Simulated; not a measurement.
**LaTa3O: from a guess to a relaxed structure**

The task: take a trial cell of LaTa3O to zero force and stress.

Computed with an electronic-structure code (DFT PBE, scalar-relativistic, plane waves, PAW, unless a step's input says otherwise).

**1. The structure to begin with**

It takes space group Pm-3m (No. 221, cubic). Conventional cell: a = 4.666 Å, b = 4.666 Å, c = 4.666 Å, α = 90.00°, β = 90.00°, γ = 90.00°. La (site symmetry m-3m) has 12 Ta at 3.30 Å as nearest neighbours. Around Ta (site symmetry 4/mmm) lie 2 O at 2.33 Å. O (site symmetry m-3m) is surrounded by 6 Ta at 2.33 Å.

As a file:

```cif
data_structure
_symmetry_space_group_name_H-M 'Pm-3m'
_symmetry_Int_Tables_number 221
_cell_length_a 4.6659
_cell_length_b 4.6659
_cell_length_c 4.6659
_cell_angle_alpha 90.000
_cell_angle_beta 90.000
_cell_angle_gamma 90.000
_cell_volume 101.58
loop_
_atom_site_label
_atom_site_type_symbol
_atom_site_symmetry_multiplicity
_atom_site_Wyckoff_symbol
_atom_site_fract_x
_atom_site_fract_y
_atom_site_fract_z
_atom_site_occupancy
La1 La 1 b 0.50000 0.50000 0.50000 1
Ta1 Ta 3 d 0.00000 0.00000 0.50000 1
O1 O 1 a 0.00000 0.00000 0.00000 1
```

Recipe of the guess: species swapped into a database cell of CsPbI3 (Pm-3m, No. 221), with La on the Cs sites, O on the Pb sites and Ta on the I sites. The dimensions are guesses.

**2. The guess as it stands, on a coarse mesh**

input.yaml

```yaml
crystal:
  lattice:
    - [4.66594755, 0.0, 0.0]
    - [0.0, 4.66594755, 0.0]
    - [0.0, 0.0, 4.66594755]
  atoms:
    - { symbol: La, position: [0.5, 0.5, 0.5] }
    - { symbol: Ta, position: [0.0, 0.0, 0.5] }
    - { symbol: Ta, position: [0.0, 0.5, 0.0] }
    - { symbol: Ta, position: [0.5, 0.0, 0.0] }
    - { symbol: O, position: [0.0, 0.0, 0.0] }
basis:
  ecutwfc: 420
kpoints:
  mp_grid: { grid: [4, 4, 4] }
hamiltonian:
  xc: pbe
scf:
  occupations: { method: gaussian, width: 0.1 }
  lower_state_search: "off"
output:
  forces: true
  stress: true
  eigenvalues: true
```

Command:

```console
$ dft run input.yaml --threads 1 --pin off --max-ram 2560MiB --backend cpu --events-out ev --progress --plain --runs-dir out
```

Further runs follow: spin check on a coarse mesh; rough relaxation on the coarse mesh; relaxation on the finer mesh.

Q: Predict the outcome of this session. Wanted: conventional cell; volume; energy over the elements; gap on the mesh.

As calculated:

| quantity | value |
| --- | --- |
| symmetry at the end (tolerance 0.05 Å) | space group Pm-3m (No. 221) |
| conventional cell | a = 4.487 Å, b = 4.487 Å, c = 4.487 Å, α = 90.00°, β = 90.00°, γ = 90.00° |
| volume | 18.07 Å³/atom |
| energy over the elements (uncorrected; H, N, O, F and Cl as molecules) | -0.17 eV/atom |
| gap on the mesh | none (metal) |

The space group Pm-3m (No. 221) is kept, and the volume per atom shrinks by 11.1 % from the first guess. A negative formation energy is needed for stability but isn't enough; other structures and compounds were not set against it here. No finished test with a distortion of lower symmetry is shown, so the end may be a saddle point. The runs treat La, Ta without spin-orbit coupling. Other magnetic orders were not searched.

Wall-clock times with 5 atoms in the input, where recorded: PBE single point (3 runs), 2.6 to 9.8 s each; PBE cell relaxation (2 runs), 14 to 31 s each. They ran on one thread of Arm Neoverse V2. Each time covers all that its run computed. The hosts were shared, and the program was a development build.
